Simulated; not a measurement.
# AlZn3: properties of a relaxed candidate, part 2 of 2

The task, for AlZn3: repeat the electronic structure at other levels of theory.

DFT PBE, scalar-relativistic, plane waves, PAW. The steps go on from the part before.

## Step 3: Variant: mp_grid.grid [5, 5, 5], dispersion d3bj, n_extra_bands 8

input.yaml

```yaml
crystal:
  lattice:
    - [5.0402626, 0.0, 0.0]
    - [0.0, 5.0402626, 0.0]
    - [0.0, 0.0, 5.0402626]
  atoms:
    - { symbol: Al, position: [0.0, 0.0, 0.0] }
    - { symbol: Al, position: [0.5, 0.5, 0.5] }
    - { symbol: Zn, position: [0.25, 0.0, 0.5] }
    - { symbol: Zn, position: [0.5, 0.75, 0.0] }
    - { symbol: Zn, position: [0.75, 0.0, 0.5] }
    - { symbol: Zn, position: [0.5, 0.25, 0.0] }
    - { symbol: Zn, position: [0.0, 0.5, 0.75] }
    - { symbol: Zn, position: [0.0, 0.5, 0.25] }
basis:
  ecutwfc: 500
kpoints:
  mp_grid: { grid: [5, 5, 5] }
hamiltonian:
  xc: r2scan
  dispersion: d3bj
scf:
  occupations: { method: gaussian, width: 0.1 }
  n_extra_bands: 8
output:
  forces: true
  eigenvalues: true
  stress: true
```

The run is started by

```
dft run input.yaml --threads 4 --pin off --max-ram 8192MiB --backend cpu --events-out ev --progress --plain --runs-dir out
```

The log of the run:

```text
Warning: the engine holds no damping parameters fitted to this dispersion correction and functional, so the run takes those fitted to r2scan beside the three-body term, which d3bj leaves out (hamiltonian.dispersion, under Limitations)
Warning: RAYON_NUM_THREADS=4 ignored (pool sized by the plan → 4); use --threads N
scf.n_extra_bands = 8 over 39 filled bands (N_el = 78.0): the run solves 47 bands
Engine: dft, aarch64-unknown-linux-gnu
Pseudopotentials: kind: paw
Pseudopotential: Al, paw, valence charge 3, recommended cutoff 500 eV (meta_gga), Al.paw
Pseudopotential: Zn, paw, valence charge 12, recommended cutoff 500 eV (meta_gga), Zn.paw
Functional definition: r2SCAN
  parameter k0 = 0.174
  parameter k1 = 0.065
  parameter a1 = 4.9479
  exchange = r2scan_x(k0 = k0, k1 = k1, a1 = a1)
  correlation = r2scan_c
Crystal: 8 atoms, lattice volume = 128.044 Å³
Basis set: ecut = 500 eV, 3239 PW (Γ), exchange–correlation on 160×160×160 points (64 copies of the dense FFT grid, shifted against one another)
Bands: 47, of which v1, the nominal top of the filled ones, is band 39 counted from 1 (38 counted from 0)
Symmetry: 48 space group operations
Space group: Pm-3n (ITA 223), of the structure as read, at distance tolerance 5.0e-5 Å
k-points: 10 of 125
Non-local potential: Al, projectors of the file, l = 0: 2, l = 1: 2, l = 2: 1
Non-local potential: Zn, projectors of the file, l = 0: 2, l = 1: 2, l = 2: 3, l = 3: 1
PAW form: soft (Blöchl's): semilocal exchange-correlation on the pseudo side does not see the compensation charge
PAW frozen core: Al, regenerated for the run's functional (the file was generated under x = pbe(κ = 0.804, μ = 0.2195149727645171), c = pbe(β = 0.06672455060314922))
PAW frozen core: Zn, regenerated for the run's functional (the file was generated under x = pbe(κ = 0.804, μ = 0.2195149727645171), c = pbe(β = 0.06672455060314922))
PAW one-centre angular grid: Al, 302 points (default); XC on 160 Gauss nodes
PAW one-centre angular grid: Zn, 590 points (default); XC on 261 of its mesh's 2673 points in the sphere
Initial density: superposition of atomic densities (neutral atoms: chi_scale 0, normalization atom), corrected by the library's trained network
Initial wavefunctions: pseudopotential atomic-orbital guess
Functional: x = r2scan, c = r2scan; τ floored in thin density (d = 2e-4 eV/Å³)
SCF iter   1: F=—  HF=-21035.512651 eV  |F-HF|=—  |Δ(HF+E_count)|=         —  Δρ=1.94e-2  dr2=2.62e-1  dr2_τ=1.18e-2  ethr=1.77e-3  ⟨swp⟩=8.4  Hψ=2149  notcnv=0  defer=1
preconditioner: auto → Resta (q_TF=auto, 2.512 Å⁻¹)  ε∞=9.0  [insulator: Δε(μ)=0.158 eV  Ē_g=10.254 eV  σ=0.100 eV  W_gap=0.57  n_scr=32 (ndim 8)  ℏωp=29.0 eV  f_vac=0.000  D(μ)=4.02/eV (n_scr^D=26)  ε∞_Penn≈9.0]
SCF iter   2: F=—  HF=-21035.486096 eV  |F-HF|=—  |Δ(HF+E_count)|=   2.66e-2  Δρ=2.08e-3  dr2=6.57e-3  dr2_τ=9.99e-4  ethr=3.36e-4  ⟨swp⟩=2.0  Hψ=994  notcnv=0  defer=20
SCF iter   3: F=—  HF=-21035.475222 eV  |F-HF|=—  |Δ(HF+E_count)|=   1.09e-2  Δρ=3.71e-3  dr2=1.12e-2  dr2_τ=3.60e-5  ethr=8.42e-6  ⟨swp⟩=2.0  Hψ=891  notcnv=0  defer=20
SCF iter   4: F=—  HF=-21035.473000 eV  |F-HF|=—  |Δ(HF+E_count)|=   2.22e-3  Δρ=7.85e-4  dr2=7.17e-4  dr2_τ=4.39e-6  ethr=8.42e-6  ⟨swp⟩=2.0  Hψ=816  notcnv=0  defer=20
SCF iter   5: F=—  HF=-21035.472963 eV  |F-HF|=—  |Δ(HF+E_count)|=   3.74e-5  Δρ=2.28e-4  dr2=5.82e-5  dr2_τ=7.30e-7  ethr=9.19e-7  ⟨swp⟩=2.2  Hψ=851  notcnv=0  defer=20
SCF iter   6: F=—  HF=-21035.472971 eV  |F-HF|=—  |Δ(HF+E_count)|=   7.68e-6  Δρ=7.57e-5  dr2=3.64e-6  dr2_τ=2.96e-8  ethr=7.46e-8  ⟨swp⟩=2.0  Hψ=714  notcnv=0  defer=20
SCF iter   7: F=-21035.472972 eV  HF=-21035.472972 eV  |F-HF|=1.88e-9  |Δ(HF+E_count)|=   1.40e-6  Δρ=5.36e-6  dr2=6.29e-8  dr2_τ=3.79e-10  ethr=1.28e-10  ⟨swp⟩=8.4  Hψ=2627  notcnv=0
SCF 1 converged in 7 iterations: F = -21035.472972 eV  dr2 = 6.29e-8
SCF converged after 7 iterations
Free energy (F): -21035.472972 eV
Harris-Foulkes:  -21035.472972 eV  (|F-HF|=1.88e-9)
Internal energy: -21035.452683 eV  (E = F + TS)
E sigma→0 (E₀):  -21035.462828 eV
Entropy (-TS):   -0.020289 eV (-2.536 meV/atom)
Fermi energy:    9.745916 eV
--- Per-component energies (eV) ---
  E_band       = 214.561111
  E_kinetic    = 825.263899
  E_local      = -10380.420305  (includes V_loc(G=0)·N_el)
  E_nonlocal   = 3702.953886
  E_hartree    = 4432.226215
  E_xc         = -818.024564
  E_vxc        = -387.206246  (∫ρ·V_xc dr)
  E_paw        = -12024.495650  (= ΣΔE_a)
  E_vpaw       = -2432.091057  (= ΣTr[D̂ρ^β])
  E_aug_tail   = -0.000390  (compensation charges beyond the density's cutoff)
  E_vtau       = 21.602145  (kinetic-family band-sum trace: ∫τ·v_τ [+ j·A + Jᵃ·Aᵃ] dr)
  E_ewald      = -6770.328011
  E_disp       = -1.411836  (pairwise vdW)
  E_core_change = -1.215928  (= ΣΔE_core)
  E_smearing   = -0.020289  (= −TS)
  E_closure    = -0.000000  (closes the sum)
  Σ components = -21035.472972   (vs F -21035.472972, Δ=0.00e0)
--- Forces (eV/Å), atoms counted from 1 ---
  atom   1  Al    -0.00000000     0.00000000     0.00000000
  atom   2  Al    -0.00000000     0.00000000     0.00000000
  atom   3  Zn    -0.00000000     0.00000000     0.00000000
  atom   4  Zn    -0.00000000     0.00000000     0.00000000
  atom   5  Zn    -0.00000000    -0.00000000     0.00000000
  atom   6  Zn     0.00000000     0.00000000     0.00000000
  atom   7  Zn    -0.00000000     0.00000000     0.00000000
  atom   8  Zn    -0.00000000     0.00000000     0.00000000
  max |Σ_I F_I| component: 7.40e-17 eV/Å
--- Stress (GPa, compression-positive) ---
       -5.745627       0.000000       0.000000
        0.000000      -5.745627       0.000000
        0.000000       0.000000      -5.745627
  P = ⅓ Tr σ = -5.7456 GPa (-57.456 kbar)
--- Band table (eV; the first three rows and the last of 10) ---
  k-point 0: bands = ["-1.1915", "1.1577", "1.1577", "1.2899", "1.3340", "1.4193", "1.4193", "1.4193", "1.6038", "1.6038", "1.6038", "1.7518", "1.9103", "1.9103", "1.9103", "1.9276", "1.9276", "2.1695", "2.1695", "2.1695", "2.2861", "2.2861", "2.3360", "2.3360", "2.3360", "2.3693", "2.3693", "2.3693", "2.3693", "2.3693", "2.3693", "5.6506", "5.6506", "5.6506", "5.6554", "5.6554", "5.7444", "10.8029", "10.8029", "11.0734", "11.0734", "11.0734", "12.1695", "12.1695", "12.1695", "12.4866", "13.1214"]
  k-point 1: bands = ["-0.9402", "1.1268", "1.1822", "1.2129", "1.3831", "1.4498", "1.4498", "1.5537", "1.5864", "1.6398", "1.6398", "1.7725", "1.8598", "1.8598", "1.9057", "1.9235", "1.9605", "2.1484", "2.1587", "2.1587", "2.2016", "2.2314", "2.2314", "2.2564", "2.2664", "2.3663", "2.3663", "2.3809", "2.3856", "2.4637", "2.4637", "3.4952", "5.8513", "5.8953", "5.9021", "5.9021", "8.3558", "9.2321", "9.4668", "9.6952", "9.6952", "11.6732", "12.3366", "12.3366", "12.4329", "14.1486", "14.9352"]
  k-point 2: bands = ["-0.2173", "0.7349", "1.1542", "1.1973", "1.5111", "1.5111", "1.5131", "1.6422", "1.6555", "1.7004", "1.7004", "1.8075", "1.8075", "1.8249", "1.8652", "1.8793", "1.9628", "1.9963", "2.0574", "2.0574", "2.0869", "2.1789", "2.1789", "2.2253", "2.2342", "2.2937", "2.3627", "2.3627", "2.3961", "2.3992", "2.5393", "2.5393", "6.4089", "6.4147", "6.5950", "6.5950", "7.7915", "7.8508", "8.1094", "8.1094", "11.5385", "12.3924", "12.9735", "12.9735", "13.2020", "13.9384", "14.0734"]
  k-point 9: bands = ["1.2542", "1.3361", "1.5507", "1.6108", "1.6108", "1.6685", "1.6685", "1.7080", "1.7211", "1.7211", "1.7610", "1.7610", "1.7985", "1.8243", "1.8863", "1.8863", "1.9118", "1.9650", "1.9650", "1.9897", "1.9897", "2.0185", "2.1228", "2.1228", "2.2029", "2.2029", "2.2085", "2.2197", "2.2469", "2.2469", "2.7642", "3.6893", "3.6893", "3.7261", "4.8208", "4.8208", "4.9737", "6.0816", "13.4208", "13.6270", "13.6270", "14.2562", "14.2562", "14.7494", "14.7494", "15.1480", "15.7384"]
```

Wall time 3.4 s (4 threads of Arm Neoverse V1, shared host); peak memory 0.73 GiB.

| run | ending | energy change | pressure (GPa) | gap (eV) | force (eV/Å) | cycles | time |
| --- | --- | --- | --- | --- | --- | --- | --- |
| step 2 | converged | 0 | -3.6 | 0.00 | 0.00 | 8 | 48 s |
| variant | converged | -174.6 meV/atom (offset of the dispersion model) | -5.7 | 0.00 | 0.00 | 7 | 3.4 s |

Changing the k-point mesh, dispersion term and band count moves the energy by -174.6 meV/atom, and the pressure goes from -3.6 to -5.7 GPa.

## Step 4: Comparison of the levels of theory

| level | gap (eV) | pressure (GPa) | CPU time | against the first |
| --- | --- | --- | --- | --- |
| PBE | 0.00 | 0.0 | 1.9 min | × 1 |
| r2SCAN | 0.00 | -3.6 | 3.1 min | × 1.6 |

All at the geometry relaxed with the first.

## Step 5: Summary of results

What follows sums up all 2 parts.

| quantity | value |
| --- | --- |
| gap (r2SCAN) | none (metal) |
| states at the Fermi level (r2SCAN) | 2.58 per eV per cell |
| Bader charges (r2SCAN) | Al +0.47, Zn -0.16 e |

What this shows: All levels find a metal. At this fixed cell r2SCAN gives -3.6 GPa, so it would relax to a smaller volume.
